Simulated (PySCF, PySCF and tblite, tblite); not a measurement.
# C3H9BF2O2: a scan of pyramidal angle, part 2 of 4

PySCF and tblite. Atoms count from 0.

### Step 8. Shieldings, coordinate held at 22.6: PBE0/pcSseg-1

The job: settings as JSON, then the geometry in Å.

```
{"job": {"kind": "nmr", "xc": "PBE0", "basis": "pcSseg-1", "every": 1, "pop": false}, "charge": 0, "multiplicity": 1}
B     -1.243798     0.632280     0.899308
O     -0.571752    -0.732924     0.193902
C     -1.302163    -1.236966    -0.916877
C      0.815255    -0.819481     0.059512
O      1.330508    -0.083598    -1.023219
C      1.640422     1.225406    -0.781151
F      1.943288     1.785840    -1.955309
F      2.756294     1.307961    -0.013019
H     -2.254859     0.214382     1.345029
H     -0.447497     0.945883     1.718918
H     -1.391585     1.427172     0.027019
H     -1.009663    -2.272787    -1.105960
H     -1.129181    -0.635294    -1.812510
H     -2.351850    -1.184522    -0.639996
H      1.093446    -1.860966    -0.153150
H      1.248653    -0.490692     1.010020
H      0.846905     1.809287    -0.286434
```

What it wrote:

```text
coarse grid: 14272 points
cycle   1  E = -493.8754713542  dE =  1.080e+00  |g| = 9.010e-01  |ddm| = 3.332e+00
cycle   2  E = -493.7810141456  dE =  9.446e-02  |g| = 1.224e+00  |ddm| = 1.084e+00
cycle   3  E = -494.0200290849  dE = -2.390e-01  |g| = 6.802e-02  |ddm| = 6.008e-01
cycle   4  E = -494.0208882669  dE = -8.592e-04  |g| = 2.617e-02  |ddm| = 7.188e-02
cycle   5  E = -494.0210473572  dE = -1.591e-04  |g| = 6.141e-03  |ddm| = 2.303e-02
cycle   6  E = -494.0210529021  dE = -5.545e-06  |g| = 2.855e-03  |ddm| = 4.433e-03
final grid: 138808 points
cycle   7  E = -494.1033433105  dE = -6.353e-05  |g| = 1.282e-02  |ddm| = 3.085e-02
cycle   8  E = -494.1033246912  dE =  1.862e-05  |g| = 1.693e-02  |ddm| = 1.474e-02
cycle   9  E = -494.1033728503  dE = -4.816e-05  |g| = 1.172e-03  |ddm| = 8.154e-03
cycle  10  E = -494.1033731621  dE = -3.118e-07  |g| = 2.622e-04  |ddm| = 1.101e-03
cycle  11  E = -494.1033731731  dE = -1.104e-08  |g| = 1.197e-04  |ddm| = 2.315e-04
cycle  12  E = -494.1033731752  dE = -2.090e-09  |g| = 2.403e-05  |ddm| = 7.246e-05
cycle  13  E = -494.1033731753  dE = -9.675e-11  |g| = 5.782e-06  |ddm| = 1.778e-05
converged SCF energy = -494.1033731753

GIAO shielding tensors (ppm)
atom      isotropic    diamagn.    paramagn.     s11        s22        s33       span
  0 B       96.441     193.634     -97.193     62.607     75.816    150.901     88.294
  1 O      283.360     400.259    -116.899    244.619    272.776    332.683     88.064
  2 C      123.765     246.432    -122.667     84.414    102.822    184.058     99.645
  3 C       89.021     245.101    -156.080     65.188     82.291    119.584     54.395
  4 O      196.049     399.236    -203.187    155.182    190.070    242.893     87.711
  5 C       62.604     243.684    -181.080     46.852     67.581     73.381     26.529
  6 F      280.123     468.617    -188.494    195.472    299.266    345.632    150.160
  7 F      275.771     471.273    -195.503    192.605    267.919    366.788    174.182
  8 H       28.250      31.779      -3.529     25.506     25.736     33.507      8.001
  9 H       28.572      32.633      -4.061     24.858     26.902     33.958      9.100
 10 H       28.309      32.979      -4.670     23.771     27.410     33.746      9.975
 11 H       28.406      28.948      -0.542     24.819     25.410     34.988     10.168
 12 H       27.463      30.276      -2.813     23.532     26.411     32.447      8.915
 13 H       27.580      29.114      -1.534     23.555     25.982     33.202      9.647
 14 H       26.821      29.713      -2.892     21.686     27.220     31.557      9.871
 15 H       26.211      30.809      -4.598     21.922     27.575     29.136      7.214
 16 H       24.173      29.433      -5.259     20.487     23.772     28.261      7.775
```

It took 35 s on 1 thread of Arm Neoverse N1, shared host; peak memory 0.84 GiB.

Key values: HOMO -8.33 eV, LUMO 0.87 eV; dipole 3.92 D.

### Step 9. Shieldings, coordinate held at -22.9: PBE0/pcSseg-1

The job: settings as JSON, then the geometry in Å.

```
{"job": {"kind": "nmr", "xc": "PBE0", "basis": "pcSseg-1", "every": 1, "pop": false}, "charge": 0, "multiplicity": 1}
B     -1.463544     0.285450     1.236333
O     -0.555172    -0.163314    -0.097753
C     -1.224641    -0.890977    -1.119192
C      0.746781    -0.596177     0.159756
O      1.599573    -0.255075    -0.909572
C      1.873524     1.075185    -1.022600
F      2.249833     1.320270    -2.281505
F      2.919073     1.417159    -0.234463
H     -1.671691    -0.716839     1.836764
H     -0.749405     1.048621     1.793949
H     -2.419480     0.781933     0.752544
H     -1.469544    -1.901792    -0.779239
H     -0.591361    -0.938339    -2.007424
H     -2.142157    -0.349716    -1.336104
H      0.816522    -1.688602     0.241404
H      1.062554    -0.123616     1.095593
H      1.025952     1.736019    -0.763915
```

What it wrote:

```text
coarse grid: 14272 points
cycle   1  E = -493.8742749357  dE =  1.085e+00  |g| = 9.026e-01  |ddm| = 3.326e+00
cycle   2  E = -493.7807954104  dE =  9.348e-02  |g| = 1.224e+00  |ddm| = 1.079e+00
cycle   3  E = -494.0192080892  dE = -2.384e-01  |g| = 6.819e-02  |ddm| = 5.947e-01
cycle   4  E = -494.0200804658  dE = -8.724e-04  |g| = 2.554e-02  |ddm| = 7.082e-02
cycle   5  E = -494.0202353590  dE = -1.549e-04  |g| = 5.446e-03  |ddm| = 2.210e-02
cycle   6  E = -494.0202399268  dE = -4.568e-06  |g| = 2.599e-03  |ddm| = 4.047e-03
final grid: 138808 points
cycle   7  E = -494.1024491949  dE = -5.474e-05  |g| = 1.250e-02  |ddm| = 2.414e-02
cycle   8  E = -494.1024306474  dE =  1.855e-05  |g| = 1.665e-02  |ddm| = 1.404e-02
cycle   9  E = -494.1024770719  dE = -4.642e-05  |g| = 1.158e-03  |ddm| = 7.970e-03
cycle  10  E = -494.1024773794  dE = -3.075e-07  |g| = 2.471e-04  |ddm| = 1.072e-03
cycle  11  E = -494.1024773884  dE = -8.994e-09  |g| = 1.192e-04  |ddm| = 1.948e-04
cycle  12  E = -494.1024773905  dE = -2.103e-09  |g| = 1.872e-05  |ddm| = 6.443e-05
cycle  13  E = -494.1024773906  dE = -5.900e-11  |g| = 5.868e-06  |ddm| = 1.392e-05
converged SCF energy = -494.1024773906

GIAO shielding tensors (ppm)
atom      isotropic    diamagn.    paramagn.     s11        s22        s33       span
  0 B       97.645     190.926     -93.281     62.584     75.509    154.842     92.258
  1 O      295.433     402.692    -107.259    234.701    300.895    350.703    116.001
  2 C      124.972     246.424    -121.451     86.583    102.580    185.753     99.170
  3 C       89.008     246.058    -157.050     63.792     83.428    119.805     56.013
  4 O      195.899     398.443    -202.545    152.831    177.931    256.934    104.103
  5 C       64.142     245.070    -180.928     44.564     69.795     78.067     33.502
  6 F      279.016     468.247    -189.231    186.649    306.502    343.898    157.249
  7 F      276.067     470.197    -194.130    194.143    271.829    362.229    168.086
  8 H       28.379      31.284      -2.906     24.471     26.439     34.226      9.755
  9 H       28.528      32.017      -3.489     25.363     25.722     34.498      9.135
 10 H       28.444      31.706      -3.261     24.970     26.201     34.162      9.192
 11 H       28.305      29.278      -0.972     25.039     25.636     34.241      9.202
 12 H       27.514      29.981      -2.467     22.673     26.767     33.102     10.429
 13 H       27.746      29.515      -1.769     23.990     25.736     33.513      9.523
 14 H       27.042      30.302      -3.260     22.652     27.346     31.129      8.477
 15 H       26.192      31.209      -5.017     21.377     28.503     28.695      7.317
 16 H       25.158      30.357      -5.199     21.814     25.684     27.975      6.161
```

It took 35 s on 1 thread of Arm Neoverse N1, shared host; peak memory 0.84 GiB.

Key values: HOMO -8.34 eV, LUMO 0.80 eV; dipole 3.05 D.

### Step 10. Shieldings, coordinate held at 30.8: PBE0/pcSseg-1

The job: settings as JSON, then the geometry in Å.

```
{"job": {"kind": "nmr", "xc": "PBE0", "basis": "pcSseg-1", "every": 1, "pop": false}, "charge": 0, "multiplicity": 1}
B     -1.230402     0.630844     0.827391
O     -0.590438    -0.829770     0.276795
C     -1.317350    -1.283613    -0.863052
C      0.794535    -0.805969     0.047945
O      1.186240     0.003367    -1.029862
C      1.639278     1.257604    -0.734567
F      1.894057     1.867086    -1.894458
F      2.821314     1.182944    -0.069095
H     -2.283976     0.304360     1.249748
H     -0.465207     0.976383     1.665304
H     -1.291030     1.353140    -0.114549
H     -0.993491    -2.295376    -1.119966
H     -1.169910    -0.617229    -1.714463
H     -2.366050    -1.283829    -0.577326
H      1.121699    -1.822736    -0.214654
H      1.265949    -0.486092     0.982932
H      0.953269     1.876242    -0.133869
```

What it wrote:

```text
coarse grid: 14272 points
cycle   1  E = -493.8744371894  dE =  1.080e+00  |g| = 8.978e-01  |ddm| = 3.331e+00
cycle   2  E = -493.7818696627  dE =  9.257e-02  |g| = 1.217e+00  |ddm| = 1.085e+00
cycle   3  E = -494.0180113464  dE = -2.361e-01  |g| = 6.964e-02  |ddm| = 6.009e-01
cycle   4  E = -494.0189104500  dE = -8.991e-04  |g| = 2.590e-02  |ddm| = 7.250e-02
cycle   5  E = -494.0190665126  dE = -1.561e-04  |g| = 5.646e-03  |ddm| = 2.238e-02
cycle   6  E = -494.0190713258  dE = -4.813e-06  |g| = 2.454e-03  |ddm| = 4.012e-03
final grid: 138808 points
cycle   7  E = -494.1018941882  dE = -6.291e-05  |g| = 1.383e-02  |ddm| = 3.325e-02
cycle   8  E = -494.1018680502  dE =  2.614e-05  |g| = 1.901e-02  |ddm| = 1.576e-02
cycle   9  E = -494.1019279849  dE = -5.993e-05  |g| = 1.477e-03  |ddm| = 9.002e-03
cycle  10  E = -494.1019284645  dE = -4.796e-07  |g| = 3.688e-04  |ddm| = 1.331e-03
cycle  11  E = -494.1019284850  dE = -2.050e-08  |g| = 1.561e-04  |ddm| = 3.054e-04
cycle  12  E = -494.1019284890  dE = -4.076e-09  |g| = 3.230e-05  |ddm| = 1.092e-04
cycle  13  E = -494.1019284892  dE = -1.794e-10  |g| = 1.077e-05  |ddm| = 2.503e-05
converged SCF energy = -494.1019284892

GIAO shielding tensors (ppm)
atom      isotropic    diamagn.    paramagn.     s11        s22        s33       span
  0 B       96.814     194.147     -97.333     64.488     76.172    149.781     85.293
  1 O      278.161     398.605    -120.445    238.951    271.009    324.522     85.570
  2 C      122.981     246.963    -123.982     83.835    101.860    183.249     99.414
  3 C       89.685     245.139    -155.454     65.364     83.891    119.801     54.437
  4 O      202.160     399.472    -197.312    158.039    210.039    238.403     80.364
  5 C       61.905     242.437    -180.531     47.502     66.335     71.878     24.375
  6 F      280.037     468.407    -188.371    197.806    296.598    345.705    147.899
  7 F      273.489     471.417    -197.927    185.676    267.312    367.479    181.803
  8 H       28.301      31.868      -3.567     25.636     25.918     33.349      7.713
  9 H       28.687      32.800      -4.113     24.976     27.117     33.968      8.992
 10 H       28.420      33.390      -4.970     23.762     27.766     33.733      9.971
 11 H       28.452      28.923      -0.471     24.795     25.401     35.161     10.365
 12 H       27.449      30.426      -2.978     23.685     26.603     32.058      8.373
 13 H       27.605      29.118      -1.513     23.612     25.960     33.243      9.631
 14 H       26.801      29.674      -2.872     21.483     27.248     31.673     10.189
 15 H       26.296      30.797      -4.501     21.830     27.743     29.314      7.484
 16 H       24.202      29.008      -4.806     20.846     23.875     27.884      7.037
```

Wall time 35 s (1 thread of Arm Neoverse N1, shared host); peak memory 0.84 GiB.

This run: HOMO -8.44 eV, LUMO 0.90 eV; dipole 3.74 D.

### Step 11. Shieldings, coordinate held at 11.8: PBE0/pcSseg-1

The job: settings as JSON, then the geometry in Å.

```
{"job": {"kind": "nmr", "xc": "PBE0", "basis": "pcSseg-1", "every": 1, "pop": false}, "charge": 0, "multiplicity": 1}
B     -1.264486     0.620837     0.978260
O     -0.545066    -0.618417     0.098426
C     -1.283438    -1.200850    -0.965295
C      0.829561    -0.814367     0.059889
O      1.455748    -0.137854    -1.008434
C      1.647099     1.202695    -0.826860
F      1.972653     1.730363    -2.010843
F      2.701830     1.419768    -0.002857
H     -2.237717     0.103575     1.403078
H     -0.452213     0.881292     1.798339
H     -1.474082     1.493080     0.198970
H     -1.099406    -2.278306    -0.994194
H     -1.012558    -0.755695    -1.926814
H     -2.331075    -1.004597    -0.752451
H      1.059289    -1.873476    -0.117206
H      1.229385    -0.484686     1.025525
H      0.778244     1.739712    -0.409829
```

What it wrote:

```text
coarse grid: 14272 points
cycle   1  E = -493.8740454579  dE =  1.077e+00  |g| = 9.036e-01  |ddm| = 3.330e+00
cycle   2  E = -493.7779570426  dE =  9.609e-02  |g| = 1.230e+00  |ddm| = 1.078e+00
cycle   3  E = -494.0191039487  dE = -2.411e-01  |g| = 6.592e-02  |ddm| = 5.995e-01
cycle   4  E = -494.0199113967  dE = -8.074e-04  |g| = 2.642e-02  |ddm| = 7.063e-02
cycle   5  E = -494.0200716512  dE = -1.603e-04  |g| = 6.992e-03  |ddm| = 2.338e-02
cycle   6  E = -494.0200787803  dE = -7.129e-06  |g| = 3.140e-03  |ddm| = 5.046e-03
final grid: 138808 points
cycle   7  E = -494.1021838366  dE = -5.868e-05  |g| = 1.305e-02  |ddm| = 3.007e-02
cycle   8  E = -494.1021640251  dE =  1.981e-05  |g| = 1.730e-02  |ddm| = 1.531e-02
cycle   9  E = -494.1022147532  dE = -5.073e-05  |g| = 1.294e-03  |ddm| = 8.585e-03
cycle  10  E = -494.1022151173  dE = -3.641e-07  |g| = 2.906e-04  |ddm| = 1.100e-03
cycle  11  E = -494.1022151286  dE = -1.126e-08  |g| = 1.413e-04  |ddm| = 2.276e-04
cycle  12  E = -494.1022151317  dE = -3.088e-09  |g| = 2.728e-05  |ddm| = 9.597e-05
cycle  13  E = -494.1022151318  dE = -1.409e-10  |g| = 8.999e-06  |ddm| = 2.346e-05
converged SCF energy = -494.1022151318

GIAO shielding tensors (ppm)
atom      isotropic    diamagn.    paramagn.     s11        s22        s33       span
  0 B       94.086     193.033     -98.948     57.562     72.575    152.120     94.558
  1 O      292.659     402.309    -109.650    250.934    278.592    348.452     97.519
  2 C      123.954     245.924    -121.970     83.461    102.986    185.415    101.953
  3 C       88.436     245.086    -156.650     64.458     81.693    119.158     54.700
  4 O      191.858     398.978    -207.121    153.072    173.119    249.382     96.310
  5 C       63.225     244.865    -181.640     46.020     68.309     75.346     29.326
  6 F      280.211     468.763    -188.551    192.521    302.967    345.147    152.626
  7 F      277.041     471.170    -194.129    197.418    268.582    365.124    167.706
  8 H       28.120      31.727      -3.607     25.082     25.619     33.658      8.576
  9 H       28.422      32.410      -3.987     24.561     26.699     34.007      9.446
 10 H       28.094      32.548      -4.455     23.568     26.912     33.801     10.234
 11 H       28.306      28.930      -0.623     24.741     25.363     34.816     10.075
 12 H       27.431      30.028      -2.597     23.228     26.234     32.830      9.602
 13 H       27.542      29.179      -1.637     23.451     26.082     33.094      9.643
 14 H       26.845      29.767      -2.922     21.956     27.200     31.379      9.423
 15 H       26.160      30.849      -4.689     21.966     27.478     29.036      7.070
 16 H       24.410      29.993      -5.583     20.657     24.049     28.525      7.868
```

It took 36 s on 1 thread of Arm Neoverse N1, shared host; peak memory 0.84 GiB.

Key values: HOMO -8.26 eV, LUMO 0.84 eV; dipole 4.07 D.

### Step 12. Shieldings, coordinate held at -11.7: PBE0/pcSseg-1

The job: settings as JSON, then the geometry in Å.

```
{"job": {"kind": "nmr", "xc": "PBE0", "basis": "pcSseg-1", "every": 1, "pop": false}, "charge": 0, "multiplicity": 1}
B     -1.391086     0.445398     1.162496
O     -0.546877    -0.339555    -0.067255
C     -1.234625    -1.013695    -1.110489
C      0.777116    -0.720455     0.115914
O      1.591727    -0.223558    -0.925057
C      1.781559     1.126427    -0.911976
F      2.090656     1.518169    -2.152769
F      2.839653     1.452025    -0.132969
H     -1.768514    -0.413764     1.884846
H     -0.566206     1.153850     1.632804
H     -2.243334     1.015665     0.576755
H     -1.414451    -2.060401    -0.844596
H     -0.650077    -0.961584    -2.032089
H     -2.185027    -0.502051    -1.238374
H      0.907201    -1.809754     0.072303
H      1.093575    -0.333949     1.090389
H      0.908276     1.702632    -0.557258
```

What it wrote:

```text
coarse grid: 14272 points
cycle   1  E = -493.8724033346  dE =  1.076e+00  |g| = 9.036e-01  |ddm| = 3.324e+00
cycle   2  E = -493.7772267262  dE =  9.518e-02  |g| = 1.229e+00  |ddm| = 1.076e+00
cycle   3  E = -494.0172865679  dE = -2.401e-01  |g| = 6.560e-02  |ddm| = 5.970e-01
cycle   4  E = -494.0180957338  dE = -8.092e-04  |g| = 2.555e-02  |ddm| = 6.899e-02
cycle   5  E = -494.0182504592  dE = -1.547e-04  |g| = 6.040e-03  |ddm| = 2.242e-02
cycle   6  E = -494.0182558273  dE = -5.368e-06  |g| = 2.954e-03  |ddm| = 4.509e-03
final grid: 138808 points
cycle   7  E = -494.1008559992  dE = -5.561e-05  |g| = 1.267e-02  |ddm| = 2.488e-02
cycle   8  E = -494.1008372320  dE =  1.877e-05  |g| = 1.681e-02  |ddm| = 1.458e-02
cycle   9  E = -494.1008849487  dE = -4.772e-05  |g| = 1.219e-03  |ddm| = 8.253e-03
cycle  10  E = -494.1008852788  dE = -3.301e-07  |g| = 2.633e-04  |ddm| = 1.059e-03
cycle  11  E = -494.1008852880  dE = -9.253e-09  |g| = 1.289e-04  |ddm| = 1.947e-04
cycle  12  E = -494.1008852906  dE = -2.526e-09  |g| = 2.189e-05  |ddm| = 7.843e-05
cycle  13  E = -494.1008852906  dE = -8.538e-11  |g| = 8.395e-06  |ddm| = 1.897e-05
converged SCF energy = -494.1008852906

GIAO shielding tensors (ppm)
atom      isotropic    diamagn.    paramagn.     s11        s22        s33       span
  0 B       93.719     191.259     -97.540     55.820     70.928    154.408     98.587
  1 O      300.381     404.000    -103.619    239.470    295.907    365.766    126.296
  2 C      124.963     245.876    -120.913     84.237    104.348    186.304    102.066
  3 C       88.785     245.485    -156.700     64.696     83.165    118.494     53.798
  4 O      194.608     398.501    -203.893    150.030    172.618    261.175    111.145
  5 C       64.255     245.636    -181.381     44.778     69.771     78.216     33.438
  6 F      278.785     468.774    -189.989    186.000    306.573    343.781    157.781
  7 F      276.406     470.316    -193.911    194.184    273.646    361.388    167.203
  8 H       27.980      31.237      -3.257     24.085     26.069     33.785      9.700
  9 H       28.362      32.325      -3.963     24.896     25.721     34.467      9.571
 10 H       28.248      31.940      -3.692     24.364     26.271     34.108      9.744
 11 H       28.182      28.990      -0.808     24.738     25.447     34.360      9.622
 12 H       27.481      29.905      -2.423     22.822     26.466     33.157     10.335
 13 H       27.718      29.442      -1.724     23.812     26.037     33.303      9.491
 14 H       26.955      29.998      -3.043     22.437     27.216     31.211      8.774
 15 H       26.181      31.035      -4.854     21.814     27.888     28.842      7.027
 16 H       24.979      30.542      -5.562     21.597     25.171     28.169      6.572
```

It took 36 s on 1 thread of Arm Neoverse N1, shared host; peak memory 0.84 GiB.

Key values: HOMO -8.26 eV, LUMO 0.80 eV; dipole 3.59 D.

### Step 13. Shieldings, coordinate held at -31.5: PBE0/pcSseg-1

The job: settings as JSON, then the geometry in Å.

```
{"job": {"kind": "nmr", "xc": "PBE0", "basis": "pcSseg-1", "every": 1, "pop": false}, "charge": 0, "multiplicity": 1}
B     -1.510518     0.152963     1.278608
O     -0.574213     0.001074    -0.117446
C     -1.222013    -0.784761    -1.114838
C      0.706576    -0.474030     0.197133
O      1.589505    -0.275857    -0.882011
C      1.949205     1.019176    -1.103681
F      2.386831     1.121217    -2.361961
F      2.981805     1.375854    -0.304880
H     -1.551198    -0.938839     1.744949
H     -0.904804     0.935805     1.928350
H     -2.542142     0.556438     0.870576
H     -1.465974    -1.775804    -0.723591
H     -0.573112    -0.875466    -1.988038
H     -2.139248    -0.263592    -1.378300
H      0.709914    -1.555793     0.379689
H      1.036438     0.061738     1.093042
H      1.135364     1.750444    -0.945096
```

What it wrote:

```text
coarse grid: 14272 points
cycle   1  E = -493.8759937616  dE =  1.082e+00  |g| = 9.016e-01  |ddm| = 3.327e+00
cycle   2  E = -493.7831870176  dE =  9.281e-02  |g| = 1.222e+00  |ddm| = 1.075e+00
cycle   3  E = -494.0203795898  dE = -2.372e-01  |g| = 6.938e-02  |ddm| = 5.922e-01
cycle   4  E = -494.0212771542  dE = -8.976e-04  |g| = 2.544e-02  |ddm| = 7.150e-02
cycle   5  E = -494.0214295957  dE = -1.524e-04  |g| = 5.247e-03  |ddm| = 2.180e-02
cycle   6  E = -494.0214340066  dE = -4.411e-06  |g| = 2.320e-03  |ddm| = 3.843e-03
final grid: 138808 points
cycle   7  E = -494.1024149219  dE = -4.944e-05  |g| = 1.250e-02  |ddm| = 2.335e-02
cycle   8  E = -494.1023947919  dE =  2.013e-05  |g| = 1.692e-02  |ddm| = 1.391e-02
cycle   9  E = -494.1024426985  dE = -4.791e-05  |g| = 1.224e-03  |ddm| = 7.992e-03
cycle  10  E = -494.1024430357  dE = -3.372e-07  |g| = 2.714e-04  |ddm| = 1.114e-03
cycle  11  E = -494.1024430463  dE = -1.061e-08  |g| = 1.310e-04  |ddm| = 2.159e-04
cycle  12  E = -494.1024430490  dE = -2.649e-09  |g| = 2.350e-05  |ddm| = 7.319e-05
cycle  13  E = -494.1024430491  dE = -8.822e-11  |g| = 9.055e-06  |ddm| = 1.729e-05
converged SCF energy = -494.1024430491

GIAO shielding tensors (ppm)
atom      isotropic    diamagn.    paramagn.     s11        s22        s33       span
  0 B       98.355     190.902     -92.547     65.176     74.833    155.057     89.881
  1 O      291.996     400.880    -108.885    237.347    301.329    337.311     99.964
  2 C      123.813     246.935    -123.122     85.557    100.840    185.043     99.486
  3 C       89.083     246.507    -157.423     62.929     83.396    120.925     57.996
  4 O      195.802     398.633    -202.831    154.316    179.744    253.346     99.030
  5 C       64.119     244.371    -180.252     44.454     69.829     78.073     33.619
  6 F      279.208     467.880    -188.672    187.433    305.969    344.223    156.791
  7 F      275.832     470.139    -194.307    194.480    269.935    363.082    168.602
  8 H       28.644      31.393      -2.748     24.528     26.758     34.647     10.119
  9 H       28.557      31.709      -3.152     25.500     25.766     34.406      8.906
 10 H       28.452      31.475      -3.023     25.117     26.149     34.090      8.973
 11 H       28.445      29.618      -1.172     25.129     26.113     34.094      8.965
 12 H       27.518      30.087      -2.569     22.553     26.947     33.053     10.500
 13 H       27.717      29.509      -1.792     24.119     25.426     33.605      9.485
 14 H       27.162      30.664      -3.503     22.792     27.689     31.005      8.213
 15 H       26.200      31.325      -5.125     21.003     28.712     28.884      7.881
 16 H       25.216      30.044      -4.828     21.858     25.895     27.896      6.039
```

It took 35 s on 1 thread of Arm Neoverse N1, shared host; peak memory 0.84 GiB.

In short: HOMO -8.50 eV, LUMO 0.80 eV; dipole 2.61 D.

(Part 2 of 4 ends here.)
